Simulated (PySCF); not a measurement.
# C₄H₆ClGa: NMR shifts at several levels of theory, part 2 of 2

PySCF 2.14.0. Atoms count from 0.

## Step 9: NMR shieldings: KT2/pcSseg-1

What the job is given:

```
{"job": {"kind": "nmr", "xc": "KT2", "basis": "pcSseg-1", "pop": false}, "charge": 0, "multiplicity": 1}
Cl     1.846429    -1.394222     1.565827
C      0.761429    -0.672381     0.414899
C     -0.590632    -0.785571     0.582922
C     -1.494574    -0.057083    -0.354279
Ga    -0.183028     1.450473    -0.190648
C      1.319239     0.185114    -0.661731
H     -0.980861    -1.320164     1.454038
H     -2.519001     0.046353     0.021281
H     -1.502509    -0.452923    -1.380777
H     -0.166376     2.726383     0.707911
H      2.362855     0.468830    -0.488876
H      1.188093    -0.227165    -1.673090
```

Level: GIAO KT2/pcSseg-1 NMR shielding, non-relativistic, gas phase.

The log of the run:

```text
coarse grid: 49288 points
cycle   1  E = -2555.0600483378  dE =  1.224e-01  |g| = 8.622e-01  |ddm| = 3.470e+00
cycle   2  E = -2554.7267645207  dE =  3.333e-01  |g| = 1.437e+00  |ddm| = 1.867e+00
cycle   3  E = -2555.1538541771  dE = -4.271e-01  |g| = 2.595e-01  |ddm| = 1.584e+00
cycle   4  E = -2555.1744811748  dE = -2.063e-02  |g| = 1.091e-01  |ddm| = 4.680e-01
cycle   5  E = -2555.1772424787  dE = -2.761e-03  |g| = 3.048e-02  |ddm| = 1.449e-01
cycle   6  E = -2555.1774730512  dE = -2.306e-04  |g| = 1.841e-02  |ddm| = 5.380e-02
cycle   7  E = -2555.1775629886  dE = -8.994e-05  |g| = 3.404e-03  |ddm| = 2.224e-02
cycle   8  E = -2555.1775657875  dE = -2.799e-06  |g| = 9.970e-04  |ddm| = 4.637e-03
final grid: 102104 points
cycle   9  E = -2555.1775517282  dE =  3.986e-07  |g| = 1.648e-03  |ddm| = 3.043e-03
cycle  10  E = -2555.1775500068  dE =  1.721e-06  |g| = 2.999e-03  |ddm| = 4.686e-03
cycle  11  E = -2555.1775523633  dE = -2.356e-06  |g| = 4.169e-04  |ddm| = 3.283e-03
cycle  12  E = -2555.1775524087  dE = -4.548e-08  |g| = 8.926e-05  |ddm| = 5.295e-04
cycle  13  E = -2555.1775524110  dE = -2.247e-09  |g| = 1.338e-05  |ddm| = 1.064e-04
cycle  14  E = -2555.1775524110  dE = -4.729e-11  |g| = 3.632e-06  |ddm| = 1.518e-05
converged SCF energy = -2555.1775524110

GIAO shielding tensors (ppm)
atom      isotropic    diamagn.    paramagn.     s11        s22        s33       span
  0 Cl     654.557    1148.880    -494.323    416.432    549.784    997.454    581.022
  1 C       48.499     257.253    -208.754    -40.070     79.851    105.717    145.787
  2 C       67.398     254.449    -187.051    -25.020     82.831    144.384    169.404
  3 C      156.480     252.604     -96.124    137.196    158.202    174.041     36.844
  4 Ga    1541.701    2643.010   -1101.309   1254.278   1406.268   1964.557    710.279
  5 C      152.883     251.128     -98.245    136.564    148.717    173.369     36.805
  6 H       24.869      31.410      -6.542     21.306     24.986     28.314      7.008
  7 H       29.358      29.351       0.006     24.794     26.248     37.031     12.237
  8 H       29.620      29.718      -0.098     24.612     25.633     38.613     14.001
  9 H       26.865      27.405      -0.539     20.018     20.664     39.914     19.895
 10 H       29.331      29.663      -0.331     24.708     27.958     35.328     10.621
 11 H       29.268      29.168       0.099     24.889     25.276     37.637     12.748
```

Run time: 28 s. Hardware: 1 thread of Arm Neoverse V1, shared host; peak memory 0.99 GiB.

Key values: δ C1 134.7, C2 115.8, C5 30.3, C3 26.7, H6 6.31, H9 4.31 ppm.

## Step 10: Shielding tensors: KT3/pcSseg-1

The job, as its differences from that of step 9:

```diff
@@ -1,2 +1,2 @@
-{"job": {"kind": "nmr", "xc": "KT2", "basis": "pcSseg-1", "pop": false}, "charge": 0, "multiplicity": 1}
+{"job": {"kind": "nmr", "xc": "KT3", "basis": "pcSseg-1", "pop": false}, "charge": 0, "multiplicity": 1}
 Cl     1.846429    -1.394222     1.565827
```

Level: GIAO KT3/pcSseg-1 NMR shielding, non-relativistic, gas phase.

The log of the run:

```text
coarse grid: 49288 points
cycle   1  E = -2553.9806138473  dE =  1.018e-01  |g| = 8.256e-01  |ddm| = 3.486e+00
cycle   2  E = -2553.6568201152  dE =  3.238e-01  |g| = 1.376e+00  |ddm| = 1.952e+00
cycle   3  E = -2554.0779132958  dE = -4.211e-01  |g| = 2.486e-01  |ddm| = 1.605e+00
cycle   4  E = -2554.0960862959  dE = -1.817e-02  |g| = 1.094e-01  |ddm| = 4.468e-01
cycle   5  E = -2554.0989363520  dE = -2.850e-03  |g| = 3.050e-02  |ddm| = 1.476e-01
cycle   6  E = -2554.0991426175  dE = -2.063e-04  |g| = 1.904e-02  |ddm| = 5.156e-02
cycle   7  E = -2554.0992391909  dE = -9.657e-05  |g| = 2.937e-03  |ddm| = 2.236e-02
cycle   8  E = -2554.0992413839  dE = -2.193e-06  |g| = 1.015e-03  |ddm| = 4.711e-03
final grid: 102104 points
cycle   9  E = -2554.0992331497  dE =  3.934e-07  |g| = 1.635e-03  |ddm| = 3.595e-03
cycle  10  E = -2554.0992314898  dE =  1.660e-06  |g| = 2.979e-03  |ddm| = 5.322e-03
cycle  11  E = -2554.0992337891  dE = -2.299e-06  |g| = 4.301e-04  |ddm| = 3.504e-03
cycle  12  E = -2554.0992338383  dE = -4.922e-08  |g| = 7.779e-05  |ddm| = 5.118e-04
cycle  13  E = -2554.0992338400  dE = -1.740e-09  |g| = 6.828e-06  |ddm| = 9.913e-05
cycle  14  E = -2554.0992338400  dE = -2.728e-12  |g| = 1.855e-06  |ddm| = 8.996e-06
converged SCF energy = -2554.0992338400

GIAO shielding tensors (ppm)
atom      isotropic    diamagn.    paramagn.     s11        s22        s33       span
  0 Cl     658.715    1149.058    -490.343    425.154    551.269    999.720    574.567
  1 C       49.725     256.417    -206.692    -37.635     80.728    106.083    143.718
  2 C       67.689     253.264    -185.576    -24.249     83.012    144.303    168.551
  3 C      156.823     251.595     -94.772    138.474    158.511    173.483     35.009
  4 Ga    1556.356    2643.027   -1086.671   1264.209   1428.285   1976.574    712.365
  5 C      153.413     250.207     -96.795    137.830    149.349    173.059     35.229
  6 H       25.064      31.707      -6.642     21.524     25.156     28.514      6.990
  7 H       29.557      29.568      -0.011     25.081     26.505     37.086     12.005
  8 H       29.845      29.812       0.033     24.863     26.010     38.662     13.799
  9 H       27.270      27.730      -0.460     20.482     21.072     40.256     19.774
 10 H       29.535      29.849      -0.314     24.945     28.223     35.438     10.493
 11 H       29.524      29.328       0.195     25.246     25.573     37.752     12.506
```

Wall time 28 s (1 thread of Arm Neoverse V1, shared host); peak memory 0.99 GiB.

Key values: δ C1 132.6, C2 114.6, C5 28.9, C3 25.5, H6 6.26, H9 4.05 ppm.

## Step 11: Shielding tensors: B97-D/pcSseg-1

The job, as its differences from that of step 10:

```diff
@@ -1,2 +1,2 @@
-{"job": {"kind": "nmr", "xc": "KT3", "basis": "pcSseg-1", "pop": false}, "charge": 0, "multiplicity": 1}
+{"job": {"kind": "nmr", "xc": "B97-D", "basis": "pcSseg-1", "pop": false}, "charge": 0, "multiplicity": 1}
 Cl     1.846429    -1.394222     1.565827
```

With the program's defaults for keys left out, this is: GIAO B97-D/pcSseg-1 NMR shielding, non-relativistic, gas phase.

The log of the run:

```text
coarse grid: 49288 points
cycle   1  E = -2541.5272791227  dE =  9.318e-02  |g| = 1.033e+00  |ddm| = 3.497e+00
cycle   2  E = -2541.1297068881  dE =  3.976e-01  |g| = 1.663e+00  |ddm| = 2.034e+00
cycle   3  E = -2541.6394648606  dE = -5.098e-01  |g| = 2.977e-01  |ddm| = 1.736e+00
cycle   4  E = -2541.6659532911  dE = -2.649e-02  |g| = 1.332e-01  |ddm| = 5.231e-01
cycle   5  E = -2541.6698877733  dE = -3.934e-03  |g| = 4.220e-02  |ddm| = 1.744e-01
cycle   6  E = -2541.6703344665  dE = -4.467e-04  |g| = 2.343e-02  |ddm| = 6.945e-02
cycle   7  E = -2541.6704775113  dE = -1.430e-04  |g| = 4.387e-03  |ddm| = 2.733e-02
cycle   8  E = -2541.6704820374  dE = -4.526e-06  |g| = 1.441e-03  |ddm| = 5.624e-03
final grid: 102104 points
cycle   9  E = -2541.6704904485  dE =  7.718e-07  |g| = 2.357e-03  |ddm| = 4.046e-03
cycle  10  E = -2541.6704874180  dE =  3.030e-06  |g| = 4.185e-03  |ddm| = 6.135e-03
cycle  11  E = -2541.6704917296  dE = -4.312e-06  |g| = 3.603e-04  |ddm| = 4.113e-03
cycle  12  E = -2541.6704917579  dE = -2.830e-08  |g| = 1.227e-04  |ddm| = 4.752e-04
cycle  13  E = -2541.6704917622  dE = -4.228e-09  |g| = 1.678e-05  |ddm| = 1.356e-04
cycle  14  E = -2541.6704917622  dE = -5.821e-11  |g| = 3.356e-06  |ddm| = 1.877e-05
converged SCF energy = -2541.6704917622

GIAO shielding tensors (ppm)
atom      isotropic    diamagn.    paramagn.     s11        s22        s33       span
  0 Cl     641.059    1147.928    -506.870    400.194    531.484    991.498    591.304
  1 C       40.300     256.564    -216.265    -51.892     71.326    101.466    153.358
  2 C       60.207     253.968    -193.761    -36.135     75.071    141.683    177.818
  3 C      151.391     251.550    -100.160    131.910    153.130    169.132     37.222
  4 Ga    1499.457    2641.130   -1141.673   1207.879   1356.308   1934.182    726.303
  5 C      148.048     250.333    -102.286    131.939    144.169    168.035     36.096
  6 H       25.060      31.472      -6.411     21.651     25.090     28.440      6.788
  7 H       29.588      29.442       0.146     25.167     26.673     36.923     11.756
  8 H       29.901      29.937      -0.036     24.999     26.117     38.586     13.587
  9 H       27.040      27.724      -0.683     20.219     20.802     40.099     19.880
 10 H       29.543      29.723      -0.179     24.968     28.402     35.260     10.292
 11 H       29.594      29.481       0.114     25.368     25.736     37.678     12.310
```

Run time: 28 s. Hardware: 1 thread of Arm Neoverse V1, shared host; peak memory 1 GiB.

In short: δ C1 138.9, C2 119.0, C5 31.1, C3 27.8, H6 6.35, H9 4.37 ppm.

## Step 12: NMR shieldings: B3LYP/pcSseg-1

The job, as its differences from that of step 11:

```diff
@@ -1,2 +1,2 @@
-{"job": {"kind": "nmr", "xc": "B97-D", "basis": "pcSseg-1", "pop": false}, "charge": 0, "multiplicity": 1}
+{"job": {"kind": "nmr", "xc": "B3LYP", "basis": "pcSseg-1", "pop": false}, "charge": 0, "multiplicity": 1}
 Cl     1.846429    -1.394222     1.565827
```

Level: GIAO B3LYP/pcSseg-1 NMR shielding, non-relativistic, gas phase.

The log of the run:

```text
coarse grid: 49288 points
cycle   1  E = -2540.7562784312  dE =  2.099e-01  |g| = 1.106e+00  |ddm| = 3.445e+00
cycle   2  E = -2540.6037433591  dE =  1.525e-01  |g| = 1.433e+00  |ddm| = 1.493e+00
cycle   3  E = -2540.8772456681  dE = -2.735e-01  |g| = 1.553e-01  |ddm| = 1.078e+00
cycle   4  E = -2540.8822825009  dE = -5.037e-03  |g| = 8.922e-02  |ddm| = 2.599e-01
cycle   5  E = -2540.8842434946  dE = -1.961e-03  |g| = 1.565e-02  |ddm| = 9.568e-02
cycle   6  E = -2540.8842972209  dE = -5.373e-05  |g| = 7.881e-03  |ddm| = 2.348e-02
cycle   7  E = -2540.8843124733  dE = -1.525e-05  |g| = 1.383e-03  |ddm| = 8.486e-03
cycle   8  E = -2540.8843129331  dE = -4.599e-07  |g| = 3.505e-04  |ddm| = 1.848e-03
final grid: 102104 points
cycle   9  E = -2540.8842973118  dE =  5.388e-09  |g| = 5.290e-04  |ddm| = 1.567e-03
cycle  10  E = -2540.8842972103  dE =  1.015e-07  |g| = 8.321e-04  |ddm| = 1.356e-03
cycle  11  E = -2540.8842973795  dE = -1.692e-07  |g| = 8.354e-05  |ddm| = 8.313e-04
cycle  12  E = -2540.8842973812  dE = -1.767e-09  |g| = 1.651e-05  |ddm| = 9.275e-05
cycle  13  E = -2540.8842973813  dE = -7.003e-11  |g| = 3.264e-06  |ddm| = 1.889e-05
converged SCF energy = -2540.8842973813

GIAO shielding tensors (ppm)
atom      isotropic    diamagn.    paramagn.     s11        s22        s33       span
  0 Cl     652.822    1147.006    -494.184    414.913    536.223   1007.329    592.416
  1 C       33.707     255.974    -222.267    -71.019     68.097    104.042    175.061
  2 C       53.304     254.077    -200.773    -53.049     70.668    142.292    195.342
  3 C      153.770     250.857     -97.087    134.914    154.803    171.592     36.678
  4 Ga    1514.780    2638.494   -1123.714   1227.788   1372.769   1943.782    715.994
  5 C      149.298     249.579    -100.282    133.673    144.016    170.203     36.530
  6 H       24.982      31.343      -6.361     21.464     24.912     28.571      7.106
  7 H       29.726      29.431       0.296     25.175     26.641     37.362     12.187
  8 H       29.993      29.816       0.177     24.917     26.191     38.872     13.955
  9 H       27.116      27.655      -0.538     20.280     20.826     40.243     19.964
 10 H       29.650      29.663      -0.013     24.892     28.395     35.662     10.770
 11 H       29.649      29.342       0.308     25.282     25.760     37.905     12.624
```

Wall time 20 s (1 thread of Arm Neoverse V1, shared host); peak memory 0.92 GiB.

In short: δ C1 145.5, C2 125.9, C5 29.9, C3 25.5, H6 6.40, H9 4.27 ppm.

## Step 13: Side by side: NMR shifts

Shifts (ppm) of some atoms, chosen among heavy atoms and hydrogens apart, means over like atoms, with basis size and wall time:

```tsv
run	C1	C5	C3	H9	H7	Cl0	Ga4	functions	time
HF/pcSseg-1	142.6	18.4	11.9	3.77	1.11	191	148	163	11 s
LDA/pcSseg-1	147.9	34.0	30.4	4.75	1.76	329	221	163	25 s
PBE/pcSseg-1	142.1	31.7	28.2	4.41	1.69	302	182	163	28 s
BLYP/pcSseg-1	144.8	32.6	29.1	4.41	1.65	301	181	163	29 s
BP86/pcSseg-1	142.6	32.4	28.9	4.47	1.71	300	185	163	28 s
OPBE/pcSseg-1	134.1	28.8	25.7	4.17	1.67	282	149	163	26 s
KT2/pcSseg-1	134.7	30.3	26.7	4.31	1.69	288	172	163	28 s
KT3/pcSseg-1	132.6	28.9	25.5	4.05	1.62	276	146	163	28 s
B97-D/pcSseg-1	138.9	31.1	27.8	4.37	1.67	284	172	163	28 s
B3LYP/pcSseg-1	145.5	29.9	25.5	4.27	1.52	278	176	163	20 s
```

## Step 14: What came out

This closing draws on all 2 parts.

| quantity | value |
| --- | --- |
| point group | C1 |
| rotational constants (main isotopes) | 4.29, 1.21, 1.06 GHz |
| ¹³C shifts against TMS (HF/pcSseg-1) | 142.6, 129.2, 18.4, 11.9 ppm |
| ¹H shifts against TMS (HF/pcSseg-1, means over atoms taken as alike) | 6.51, 3.77, 1.41, 1.11 ppm |
| ³⁵Cl shifts against HCl (HF/pcSseg-1) | 191 ppm |
| ⁷¹Ga shifts against GaH4- (HF/pcSseg-1) | 148 ppm |
| range of the shift of Cl0 | 191 to 329 ppm |

**Reading.** Single values in the summary come from the first sound run of each kind (HF/pcSseg-1), which need not be the best level. The start of the PBE0/def2-SVP relaxation was shaken at random by about 0.01 Å, so part of the energy gained, and of the first lengths quoted, undoes that. Relaxing lowered the energy by 0.678 eV in 10 steps; the close pair that moved most is Ga4–C5, from 2.222 to 2.020 Å. H6 (hydrogen on an alkene CH) lies farthest downfield among hydrogen, at 6.51 ppm; a vinylic proton, deshielded by the sp2 carbon and the C=C anisotropy. At HF/pcSseg-1: The widest tensor belongs to Ga4: span 636 ppm, with a paramagnetic part of -946 ppm. Across the 10 runs the shift of Cl0 moves most, between 191 (HF/pcSseg-1) and 329 ppm (LDA/pcSseg-1). Spin-orbit coupling is left out, which matters for shieldings and couplings at and beside the heavy atoms.
